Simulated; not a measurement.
# Cd6O: from a guess to a relaxed structure, part 2 of 4

The task: take a trial cell of Cd6O to zero force and stress.

DFT PBE, scalar-relativistic, plane waves, PAW. The steps go on from the part before.

## Step 4: Coarse relaxation

Contents of input.yaml:

```yaml
crystal:
  lattice:
    - [5.23151023, 0.0, 0.0]
    - [0.0, 5.23151023, 0.0]
    - [0.0, 0.0, 5.23151023]
  atoms:
    - { symbol: Cd, position: [0.79831719, 0.5, 0.5] }
    - { symbol: Cd, position: [0.20168281, 0.5, 0.5] }
    - { symbol: Cd, position: [0.5, 0.5, 0.79831719] }
    - { symbol: Cd, position: [0.5, 0.5, 0.20168281] }
    - { symbol: Cd, position: [0.5, 0.20168281, 0.5] }
    - { symbol: Cd, position: [0.5, 0.79831719, 0.5] }
    - { symbol: O, position: [0.0, 0.0, 0.0], spin: 1.0 }
basis:
  ecutwfc: 420
kpoints:
  mp_grid: { grid: [4, 4, 4] }
hamiltonian:
  xc: pbe
scf:
  occupations: { method: gaussian, width: 0.1 }
  lower_state_search: "off"
output:
  forces: true
  stress: true
  eigenvalues: true
  populations: true
magnetization:
  spin_polarized: true
relax:
  adjacent_minimum: "off"
  f_tol: 0.04
  max_steps: 70
  cell: { stress_tol: 0.4 }
```

Launch:

```
> dft run input.yaml --threads 1 --pin off --max-ram 2048MiB --backend cpu --events-out ev --progress --plain --runs-dir out
```

Log:

```text
Warning: RAYON_NUM_THREADS=1 ignored (pool sized by the plan → 1); use --threads N
Engine: dft, aarch64-unknown-linux-gnu
Pseudopotentials: kind: paw
Pseudopotential: Cd, paw, valence charge 20, recommended cutoff 420 eV (normal), Cd.paw
Pseudopotential: O, paw, valence charge 6, recommended cutoff 420 eV (normal), O.paw
Functional definition: PBE
  parameter kappa = 0.804
  parameter beta = 0.06672455060314922
  exchange = pbe_x(kappa = kappa, mu = beta*pi^2/3)
  correlation = pbe_c(beta = beta)
Crystal: 7 atoms, lattice volume = 143.180 Å³
Basis set: ecut = 420 eV, 2801 PW (Γ), exchange–correlation on 72×72×72 points (8 copies of the dense FFT grid, shifted against one another)
Bands: 77, of which v1, the nominal top of the filled ones, is band 63 counted from 1 (62 counted from 0)
Symmetry: 48 space group operations
Space group: Pm-3m (ITA 221), of the structure as read, at distance tolerance 5.2e-5 Å
Magnetic group: BNS 221.92 (UNI 1594), of the structure as read, at distance tolerance 5.2e-5 Å
k-points: 10 of 64
Non-local potential: Cd, projectors of the file, l = 0: 3, l = 1: 2, l = 2: 2, l = 3: 1
Non-local potential: O, projectors of the file, l = 0: 2, l = 1: 2, l = 2: 1
PAW form: soft (Blöchl's): semilocal exchange-correlation on the pseudo side does not see the compensation charge
PAW one-centre angular grid: Cd, 590 points (default); XC on 64 Gauss nodes
PAW one-centre angular grid: O, 110 points (default); XC on 64 Gauss nodes
Starting moments: Σ|m| = 1 μB on 1 of 7 sites
Initial wavefunctions: pseudopotential atomic-orbital guess
Functional: x = pbe(κ = 0.804, μ = 0.2195149727645171), c = pbe(β = 0.06672455060314922)
SCF iter   1: F=—  HF=-50064.306670 eV  |F-HF|=—  |Δ(HF+E_count)|=         —  Δρ=1.06e-1 (↑1.06e-1 ↓9.22e-2)  dr2=1.00e2  dr2_m=6.92e-2  M=0.914 μB ∫|m|=0.963 μB  β_m=0.30  ethr=3.10e-3  ⟨swp⟩=6.5  Hψ=6417  notcnv=0  defer=20
preconditioner: auto → none  [metal: Δε(μ)=0.045 eV  Ē_g=16.518 eV  σ=0.100 eV  W_gap=0.25  n_scr=32 (ndim 8)  ℏωp=27.4 eV  f_vac=0.260  D(μ)=7.26/eV (n_scr^D=80)  sad-step TF]
SCF iter   2: F=—  HF=-50060.097741 eV  |F-HF|=—  |Δ(HF+E_count)|=    4.21e0  Δρ=6.71e-2 (↑3.35e-2 ↓6.71e-2)  dr2=1.71e1  dr2_m=4.40e-1  M=0.081 μB ∫|m|=0.229 μB  β_m=0.30  ethr=3.10e-3  ⟨swp⟩=3.6  Hψ=2893  notcnv=0  defer=145
SCF iter   3: F=—  HF=-50058.366910 eV  |F-HF|=—  |Δ(HF+E_count)|=    1.73e0  Δρ=2.70e-2 (↑1.32e-2 ↓2.70e-2)  dr2=3.90e0  dr2_m=7.41e-2  M=0.214 μB ∫|m|=0.431 μB  β_m=0.30  ethr=3.10e-3  ⟨swp⟩=2.1  Hψ=2637  notcnv=0  defer=162
SCF iter   4: F=—  HF=-50058.115172 eV  |F-HF|=—  |Δ(HF+E_count)|=   2.52e-1  Δρ=7.67e-3 (↑4.39e-3 ↓7.67e-3)  dr2=1.25e-1  dr2_m=9.10e-3  M=0.474 μB ∫|m|=0.793 μB  β_m=1.00  ethr=3.10e-3  ⟨swp⟩=1.9  Hψ=1765  notcnv=0  defer=162
SCF iter   5: F=—  HF=-50058.130147 eV  |F-HF|=—  |Δ(HF+E_count)|=   1.50e-2  Δρ=5.59e-3 (↑5.59e-3 ↓3.68e-3)  dr2=9.92e-2  dr2_m=1.24e-3  M=0.456 μB ∫|m|=0.839 μB  β_m=1.00  ethr=9.90e-5  ⟨swp⟩=2.2  Hψ=2433  notcnv=0  defer=165
SCF iter   6: F=—  HF=-50058.114952 eV  |F-HF|=—  |Δ(HF+E_count)|=   1.52e-2  Δρ=3.78e-3 (↑1.75e-3 ↓3.78e-3)  dr2=3.05e-2  dr2_m=8.68e-3  M=0.526 μB ∫|m|=0.946 μB  β_m=1.00  ethr=7.87e-5  ⟨swp⟩=2.0  Hψ=2160  notcnv=0  defer=165
SCF iter   7: F=—  HF=-50058.114548 eV  |F-HF|=—  |Δ(HF+E_count)|=   4.04e-4  Δρ=1.88e-3 (↑1.88e-3 ↓4.11e-4)  dr2=4.55e-3  dr2_m=9.24e-4  M=0.543 μB ∫|m|=0.970 μB  β_m=1.00  ethr=2.42e-5  ⟨swp⟩=1.5  Hψ=1783  notcnv=0  defer=165
SCF iter   8: F=—  HF=-50058.116119 eV  |F-HF|=—  |Δ(HF+E_count)|=   1.57e-3  Δρ=1.35e-3 (↑7.52e-4 ↓1.35e-3)  dr2=1.04e-3  dr2_m=1.44e-3  M=0.569 μB ∫|m|=1.014 μB  β_m=1.00  ethr=3.61e-6  ⟨swp⟩=2.0  Hψ=2339  notcnv=0  defer=165
SCF iter   9: F=—  HF=-50058.117915 eV  |F-HF|=—  |Δ(HF+E_count)|=   1.80e-3  Δρ=1.42e-3 (↑5.07e-4 ↓1.42e-3)  dr2=2.42e-3  dr2_m=1.20e-3  M=0.591 μB ∫|m|=1.057 μB  β_m=1.00  ethr=8.26e-7  ⟨swp⟩=2.0  Hψ=2154  notcnv=0  defer=165
SCF iter  10: F=—  HF=-50058.119246 eV  |F-HF|=—  |Δ(HF+E_count)|=   1.33e-3  Δρ=7.84e-4 (↑4.11e-4 ↓7.84e-4)  dr2=4.30e-4  dr2_m=4.65e-4  M=0.602 μB ∫|m|=1.082 μB  β_m=0.30  ethr=8.26e-7  ⟨swp⟩=2.0  Hψ=2133  notcnv=0  defer=165
Mixer restart at iter 10: flushing history
spin-set hold released at iteration 10 (site moments contracting): the magnetisation degrees of freedom join the quasi-Newton model from the next iteration; the mixer history was flushed
SCF iter  11: F=—  HF=-50058.121018 eV  |F-HF|=—  |Δ(HF+E_count)|=   1.77e-3  Δρ=8.98e-4 (↑8.98e-4 ↓1.90e-4)  dr2=2.47e-3  dr2_m=1.76e-4  M=0.600 μB ∫|m|=1.073 μB  β_m=0.36  ethr=3.42e-7  ⟨swp⟩=2.4  Hψ=2123  notcnv=0  defer=165
SCF iter  12: F=—  HF=-50058.124191 eV  |F-HF|=—  |Δ(HF+E_count)|=   3.17e-3  Δρ=3.38e-3 (↑3.75e-4 ↓3.38e-3)  dr2=3.46e-2  dr2_m=3.00e-3  M=0.621 μB ∫|m|=1.156 μB  β_m=0.04  ethr=3.42e-7  ⟨swp⟩=3.0  Hψ=2782  notcnv=0  defer=165  recentre
SCF iter  13: F=—  HF=-50058.121785 eV  |F-HF|=—  |Δ(HF+E_count)|=   2.41e-3  Δρ=6.83e-4 (↑6.83e-4 ↓6.22e-4)  dr2=1.22e-5  dr2_m=5.57e-4  M=0.609 μB ∫|m|=1.099 μB  β_m=0.26  ethr=3.42e-7  ⟨swp⟩=2.9  Hψ=2378  notcnv=0  defer=165
SCF iter  14: F=—  HF=-50058.122923 eV  |F-HF|=—  |Δ(HF+E_count)|=   1.14e-3  Δρ=1.56e-3 (↑8.36e-4 ↓1.56e-3)  dr2=1.87e-3  dr2_m=1.87e-3  M=0.617 μB ∫|m|=1.129 μB  β_m=0.09  ethr=9.65e-9  ⟨swp⟩=3.0  Hψ=3081  notcnv=0  defer=163
SCF iter  15: F=—  HF=-50058.123340 eV  |F-HF|=—  |Δ(HF+E_count)|=   4.16e-4  Δρ=1.65e-3 (↑4.05e-4 ↓1.65e-3)  dr2=4.09e-3  dr2_m=1.38e-3  M=0.619 μB ∫|m|=1.145 μB  β_m=0.22  ethr=9.65e-9  ⟨swp⟩=3.0  Hψ=2966  notcnv=0  defer=163
SCF iter  16: F=—  HF=-50058.123613 eV  |F-HF|=—  |Δ(HF+E_count)|=   2.73e-4  Δρ=6.98e-4 (↑2.50e-4 ↓6.98e-4)  dr2=5.03e-4  dr2_m=2.64e-4  M=0.622 μB ∫|m|=1.169 μB  β_m=0.65  ethr=9.65e-9  ⟨swp⟩=3.6  Hψ=3327  notcnv=0  defer=163
SCF iter  17: F=—  HF=-50058.123712 eV  |F-HF|=—  |Δ(HF+E_count)|=   9.97e-5  Δρ=3.06e-4 (↑9.72e-5 ↓3.06e-4)  dr2=1.96e-4  dr2_m=4.48e-5  M=0.625 μB ∫|m|=1.184 μB  β_m=0.72  ethr=9.65e-9  ⟨swp⟩=3.1  Hψ=2977  notcnv=0  defer=163
SCF iter  18: F=—  HF=-50058.123721 eV  |F-HF|=—  |Δ(HF+E_count)|=   8.75e-6  Δρ=4.87e-5 (↑4.87e-5 ↓3.87e-5)  dr2=1.16e-5  dr2_m=8.69e-7  M=0.626 μB ∫|m|=1.185 μB  β_m=0.61  ethr=9.65e-9  ⟨swp⟩=3.0  Hψ=2599  notcnv=0  defer=163
SCF iter  19: F=—  HF=-50058.123375 eV  |F-HF|=—  |Δ(HF+E_count)|=   3.46e-4  Δρ=2.31e-5 (↑1.36e-5 ↓2.31e-5)  dr2=8.73e-7  dr2_m=3.29e-7  M=0.626 μB ∫|m|=1.184 μB  β_m=0.61  ethr=9.18e-9  ⟨swp⟩=2.1  Hψ=2184  notcnv=0  defer=163
SCF iter  20: F=—  HF=-50058.123376 eV  |F-HF|=—  |Δ(HF+E_count)|=   7.28e-7  Δρ=9.37e-6 (↑4.20e-6 ↓9.37e-6)  dr2=1.23e-7  dr2_m=4.42e-8  M=0.626 μB ∫|m|=1.184 μB  β_m=0.63  ethr=6.93e-10  ⟨swp⟩=2.0  Hψ=2154  notcnv=0  defer=163
iter 21 did not close the SCF: its close was put off for a magnetic moment that had not settled (scf_convergence_deferred on its scf_iter line)
SCF iter  21: F=-50058.123376 eV  HF=-50058.123376 eV  |F-HF|=7.93e-10  |Δ(HF+E_count)|=   7.97e-8  Δρ=2.62e-6 (↑2.62e-6 ↓2.52e-6)  dr2=1.16e-8  dr2_m=6.66e-9  M=0.626 μB ∫|m|=1.184 μB  β_m=0.71  ethr=7.94e-11  ⟨swp⟩=11.9  Hψ=7142  notcnv=0
SCF iter  22: F=-50058.123376 eV  HF=-50058.123376 eV  |F-HF|=1.18e-8  |Δ(HF+E_count)|=   1.04e-8  Δρ=2.12e-6 (↑4.54e-7 ↓2.12e-6)  dr2=1.38e-8  dr2_m=1.25e-9  M=0.626 μB ∫|m|=1.183 μB  ethr=9.19e-12  ⟨swp⟩=1.4  Hψ=3807  notcnv=0
SCF 1 converged in 22 iterations: F = -50058.123376 eV  dr2 = 1.38e-8
relax step   1: F+E_penalty+E_count = -50058.12337572 eV  Δ(F+E_penalty+E_count) = +0.000e0 eV  max|allowed force component| = 1.188e1 eV/Å  Δτ_max = 0.0000 Å  P = +107.488 GPa  Ω = 143.180 Å³  (22 SCF iters, dr2 threshold 1.00e-7 eV, accepted)
[... from here on, the SCF cycles and remarks between the steps are left out ...]
relax step   2: F+E_penalty+E_count = -50070.74773760 eV  Δ(F+E_penalty+E_count) = -1.262e1 eV  max|allowed force component| = 5.388e-1 eV/Å  Δτ_max = 0.0545 Å  P = +57.795 GPa  Ω = 165.383 Å³  energy of the carried Pulay correction = -2.242e-2 eV  (13 SCF iters, dr2 threshold 7.00e-7 eV, accepted)
relax step   3: F+E_penalty+E_count = -50077.29298232 eV  Δ(F+E_penalty+E_count) = -6.545e0 eV  max|allowed force component| = 8.680e-1 eV/Å  Δτ_max = 0.0134 Å  P = +31.979 GPa  Ω = 189.564 Å³  energy of the carried Pulay correction = -4.347e-2 eV  (15 SCF iters, dr2 threshold 7.00e-7 eV, accepted)
relax step   4: F+E_penalty+E_count = -50081.05934203 eV  Δ(F+E_penalty+E_count) = -3.766e0 eV  max|allowed force component| = 1.161e0 eV/Å  Δτ_max = 0.0092 Å  P = +14.827 GPa  Ω = 216.656 Å³  energy of the carried Pulay correction = -6.376e-2 eV  (15 SCF iters, dr2 threshold 7.00e-7 eV, accepted)
relax step   5: F+E_penalty+E_count = -50082.40318523 eV  Δ(F+E_penalty+E_count) = -1.344e0 eV  max|allowed force component| = 7.381e-1 eV/Å  Δτ_max = 0.0001 Å  P = +0.112 GPa  Ω = 246.185 Å³  energy of the carried Pulay correction = -8.276e-2 eV  (15 SCF iters, dr2 threshold 7.00e-7 eV, accepted)
relax step   6: F+E_penalty+E_count = -50082.42391044 eV  Δ(F+E_penalty+E_count) = -2.073e-2 eV  max|allowed force component| = 4.880e-1 eV/Å  Δτ_max = 0.0047 Å  P = +0.013 GPa  Ω = 246.294 Å³  energy of the carried Pulay correction = -8.283e-2 eV  (8 SCF iters, dr2 threshold 7.00e-7 eV, accepted)
relax step   7: F+E_penalty+E_count = -50082.43998625 eV  Δ(F+E_penalty+E_count) = -1.608e-2 eV  max|allowed force component| = 1.605e-3 eV/Å  Δτ_max = 0.0090 Å  P = +0.061 GPa  Ω = 246.094 Å³  energy of the carried Pulay correction = -8.271e-2 eV  (9 SCF iters, dr2 threshold 7.00e-7 eV, accepted)
relax step   8: F+E_penalty+E_count = -50084.14213114 eV  Δ(F+E_penalty+E_count) = -1.702e0 eV  max|allowed force component| = 4.920e-2 eV/Å  Δτ_max = 0.0000 Å  P = +9.985 GPa  Ω = 246.094 Å³  stress off target by 9.99e0 GPa  SCF on the basis re-selected at this cell (its energy is not comparable with the rows above)  (15 SCF iters)
relax step   9: F+E_penalty+E_count = -50085.29026593 eV  Δ(F+E_penalty+E_count) = -1.148e0 eV  max|allowed force component| = 1.031e-2 eV/Å  Δτ_max = 0.0025 Å  P = +6.231 GPa  Ω = 269.553 Å³  energy of the carried Pulay correction = -1.720e-2 eV  (14 SCF iters, dr2 threshold 7.00e-7 eV, accepted)
relax step  10: F+E_penalty+E_count = -50086.19636955 eV  Δ(F+E_penalty+E_count) = -9.061e-1 eV  max|allowed force component| = 2.135e-2 eV/Å  Δτ_max = 0.0042 Å  P = +2.872 GPa  Ω = 303.642 Å³  energy of the carried Pulay correction = -5.481e-2 eV  (14 SCF iters, dr2 threshold 7.00e-7 eV, accepted)
relax step  11: F+E_penalty+E_count = -50086.51415635 eV  Δ(F+E_penalty+E_count) = -3.178e-1 eV  max|allowed force component| = 2.504e-3 eV/Å  Δτ_max = 0.0031 Å  P = +0.316 GPa  Ω = 340.262 Å³  energy of the carried Pulay correction = -9.010e-2 eV  (14 SCF iters, dr2 threshold 7.00e-7 eV, accepted)
relax step  12: F+E_penalty+E_count = -50086.70667386 eV  Δ(F+E_penalty+E_count) = -1.925e-1 eV  max|allowed force component| = 3.488e-3 eV/Å  Δτ_max = 0.0000 Å  P = +1.120 GPa  Ω = 340.262 Å³  stress off target by 1.12e0 GPa  SCF on the basis re-selected at this cell (its energy is not comparable with the rows above)  (13 SCF iters)
relax step  13: F+E_penalty+E_count = -50086.79147450 eV  Δ(F+E_penalty+E_count) = -8.480e-2 eV  max|allowed force component| = 8.163e-4 eV/Å  Δτ_max = 0.0016 Å  P = +0.524 GPa  Ω = 358.746 Å³  energy of the carried Pulay correction = -8.332e-3 eV  (12 SCF iters, dr2 threshold 7.00e-7 eV, accepted)
relax step  14: F+E_penalty+E_count = -50086.80527185 eV  Δ(F+E_penalty+E_count) = -1.380e-2 eV  max|allowed force component| = 1.271e-3 eV/Å  Δτ_max = 0.0028 Å  P = -0.111 GPa  Ω = 387.201 Å³  energy of the carried Pulay correction = -2.706e-2 eV  (13 SCF iters, dr2 threshold 6.87e-7 eV, accepted)
relax step  15: F+E_penalty+E_count = -50086.83066178 eV  Δ(F+E_penalty+E_count) = -2.539e-2 eV  max|allowed force component| = 1.080e-3 eV/Å  Δτ_max = 0.0000 Å  P = -0.118 GPa  Ω = 387.201 Å³  stress off target by 1.18e-1 GPa  SCF on the basis re-selected at this cell (its energy is not comparable with the rows above)  (9 SCF iters)
basis re-selected at this cell: Δ(F+E_penalty+E_count) = -2.539e-2 eV, ΔP = -0.007 GPa vs the last step (what re-selecting the basis moved, of the pressure what is left beyond the Pulay correction that the steps carried, after the strain that the cell walked since its last selection, with what the two solves' SCF thresholds leave and, on support functions, any second-order correction that the steps lacked; it is no measure of the basis error at this ecutwfc). The dense FFT grid was sized anew with the basis: this SCF ran on 50×50×50 points, the steps before it on 48×48×48, so part of this shift can come from that change (see relax.cell in the input reference). This SCF's stress stands 1.18e-1 GPa from its target on what of the cell is left free (relax.cell.stress_tol is 4.00e-1 GPa) and its largest allowed force component is 1.08e-3 eV/Å (relax.f_tol is 4.00e-2 eV/Å): within both
SCF converged after 9 iterations
Magnetization: 1.4013 μB (63.7006 up, 62.2994 down)
Absolute magnetization: 1.6085 μB (∫|ρ↑−ρ↓|, with the PAW one-centre terms)
Spin contamination: 0.0906 ħ² per cell (⟨S²⟩ above its minimum at these occupations)
Per-site moments (μB) at R_I (Å): [(-0.003306125925032872, 1.1764525766389757), (-0.00330612592503309, 1.1764525766389757), (-0.0033061259250330675, 1.1764525766389757), (-0.0033061259250331495, 1.1764525766389757), (-0.0033061259250333043, 1.1764525766389757), (-0.0033061259250332375, 1.1764525766389757), (1.502468042743036, 2.205833421707361)]
Free energy (F): -50086.830662 eV
Harris-Foulkes:  -50086.830662 eV  (|F-HF|=1.46e-10)
Internal energy: -50086.741028 eV  (E = F + TS)
E sigma→0 (E₀):  -50086.785845 eV
Entropy (-TS):   -0.089634 eV (-12.805 meV/atom)
Fermi energy:    2.242816 eV
--- Per-component energies (eV) ---
  E_band       = -3833.677622
  E_kinetic    = 3196.880676
  E_local      = -34960.883723  (includes V_loc(G=0)·N_el)
  E_nonlocal   = 240.716256
  E_hartree    = 16187.413801
  E_xc         = -1127.498054
  E_vxc        = -1413.883420  (∫ρ·V_xc dr)
  E_paw        = -24652.313002  (= ΣΔE_a)
  E_vpaw       = -3271.336381  (= ΣTr[D̂ρ^β])
  E_aug_tail   = 0.002351  (compensation charges beyond the density's cutoff)
  E_ewald      = -8971.059333
  E_smearing   = -0.089634  (= −TS)
  E_closure    = -0.000000  (closes the sum)
  Σ components = -50086.830662   (vs F -50086.830662, Δ=0.00e0)
--- Forces (eV/Å), atoms counted from 1 ---
  atom   1  Cd     0.00107978    -0.00000000     0.00000000
  atom   2  Cd    -0.00107978    -0.00000000    -0.00000000
  atom   3  Cd    -0.00000000     0.00000000     0.00107978
  atom   4  Cd     0.00000000    -0.00000000    -0.00107978
  atom   5  Cd     0.00000000    -0.00107978     0.00000000
  atom   6  Cd    -0.00000000     0.00107978    -0.00000000
  atom   7  O     -0.00000000    -0.00000000     0.00000000
  max |Σ_I F_I| component: 1.63e-17 eV/Å
--- Stress (GPa, compression-positive) ---
       -0.117660      -0.000000      -0.000000
       -0.000000      -0.117660      -0.000000
       -0.000000      -0.000000      -0.117660
  P = ⅓ Tr σ = -0.1177 GPa (-1.177 kbar)
--- Band table (eV; the first three rows and the last of 20) ---
  k-point 0 ↑: bands = ["-100.4930", "-100.4917", "-100.4917", "-100.4901", "-100.4901", "-100.4901", "-61.5605", "-61.5605", "-61.5605", "-61.5594", "-61.5594", "-61.5594", "-61.5575", "-61.5575", "-61.5575", "-61.5509", "-61.5509", "-61.5509", "-61.5446", "-61.5301", "-61.5301", "-61.5036", "-61.5036", "-61.5036", "-14.5978", "-7.1748", "-6.7304", "-6.7304", "-6.7304", "-6.6206", "-6.6206", "-6.5916", "-6.5916", "-6.5916", "-6.5760", "-6.5760", "-6.5760", "-6.5261", "-6.5247", "-6.5247", "-6.2955", "-6.2955", "-6.2955", "-6.2054", "-6.2054", "-6.1890", "-6.1890", "-6.1890", "-6.1102", "-5.9960", "-5.9960", "-5.9960", "-5.8539", "-5.8539", "-5.8539", "-3.5253", "-0.1597", "-0.1597", "0.0999", "0.0999", "0.0999", "0.2598", "0.2598", "0.2598", "1.6311", "4.3953", "4.3953", "4.3953", "5.3947", "5.3947", "5.3947", "6.0342", "6.0342", "6.0342", "6.8046", "7.9620", "7.9620"]
[... 3 lines left out ...]
--- Relaxed structure (12 steps of the walk, 12 accepted, 3 SCFs on fresh bases) ---
  F+E_penalty+E_count = -50086.83066178 eV   max|allowed force component| = 1.080e-3 eV/Å   (the final SCF, on the basis selected at the relaxed cell)
  cell:  # Å, volume = 387.2008 Å³
    - [7.288621757066869, 9.74400181238417e-33, 1.0311749910573324e-33]
    - [1.1284745767893959e-32, 7.288621757066869, 1.79753461476142e-33]
    - [1.0311749910573328e-33, 1.79753461476142e-33, 7.288621757066869]
  atoms:
    - { symbol: Cd, position: [0.8043521572763545, 0.5, 0.5] }
    - { symbol: Cd, position: [0.19564784272364513, 0.5, 0.5] }
    - { symbol: Cd, position: [0.5, 0.5, 0.8043521572763545] }
    - { symbol: Cd, position: [0.5, 0.5, 0.19564784272364513] }
    - { symbol: Cd, position: [0.5, 0.19564784272364516, 0.5] }
    - { symbol: Cd, position: [0.5, 0.8043521572763545, 0.5] }
    - { symbol: O, position: [-2.0076819281979247e-19, -6.211786389825155e-19, -1.6579566890924352e-19] }
--- Löwdin populations: 7 sites ---
  site symbol       q [e]    m [muB]
     0     Cd     19.7122    -0.0010
     1     Cd     19.7122    -0.0010
     2     Cd     19.7122    -0.0010
     3     Cd     19.7122    -0.0010
     4     Cd     19.7122    -0.0010
     5     Cd     19.7122    -0.0010
     6      O      6.4649     1.5152
  spilling = 0.010015 (of n_electrons = 126.000000)
```

Wall time 7.2 min (1 thread of Arm Neoverse V1, shared host); peak memory 0.85 GiB.

The steps of the relaxation:

```
step  E - E(step 1) (eV/cell)  largest force component (eV/Å)  pressure (GPa)  volume (Å³)
   1                   0.0000                         11.8753          107.49       143.18
   2                 -12.6244                          0.5388           57.79       165.38
   3                 -19.1696                          0.8680           31.98       189.56
   4                 -22.9360                          1.1609           14.83       216.66
   5                 -24.2798                          0.7381            0.11       246.18
   6                 -24.3005                          0.4880            0.01       246.29
   7                 -24.3166                          0.0016            0.06       246.09
   8                 -26.0188                          0.0492            9.99       246.09
   9                 -27.1669                          0.0103            6.23       269.55
  10                 -28.0730                          0.0213            2.87       303.64
  11                 -28.3908                          0.0025            0.32       340.26
  12                 -28.5833                          0.0035            1.12       340.26
  13                 -28.6681                          0.0008            0.52       358.75
  14                 -28.6819                          0.0013           -0.11       387.20
  15                 -28.7073                          0.0011           -0.12       387.20
```

Step 1 is the start. Steps 8, 12, 15 each repeat the geometry before them on a plane-wave basis chosen anew, so the energy can jump there without any move.

|  | before | after | change |
| --- | --- | --- | --- |
| a (Å) | 5.232 | 7.289 | +39.3 % |
| b (Å) | 5.232 | 7.289 | +39.3 % |
| c (Å) | 5.232 | 7.289 | +39.3 % |
| volume (Å³/atom) | 20.45 | 55.31 | +170.4 % |
| shortest distance (Å) | 2.110 | 2.852 | +35.2 % |
| space group (0.01 Å) | Pm-3m | Pm-3m | same |

The run keeps the 48 symmetry operations of the start, so it could not have lowered the symmetry.

By site:

```csv
atom,moment in the atom's sphere (μB),Löwdin electrons
Cd1,0.00,19.71
Cd2,0.00,19.71
Cd3,0.00,19.71
Cd4,0.00,19.71
Cd5,0.00,19.71
Cd6,0.00,19.71
O7,1.50,6.46
```

The Löwdin counts miss 1.26 of the 126 electrons, which the atomic orbitals do not span, so they are no charges.

(Part 2 of 4 ends here.)
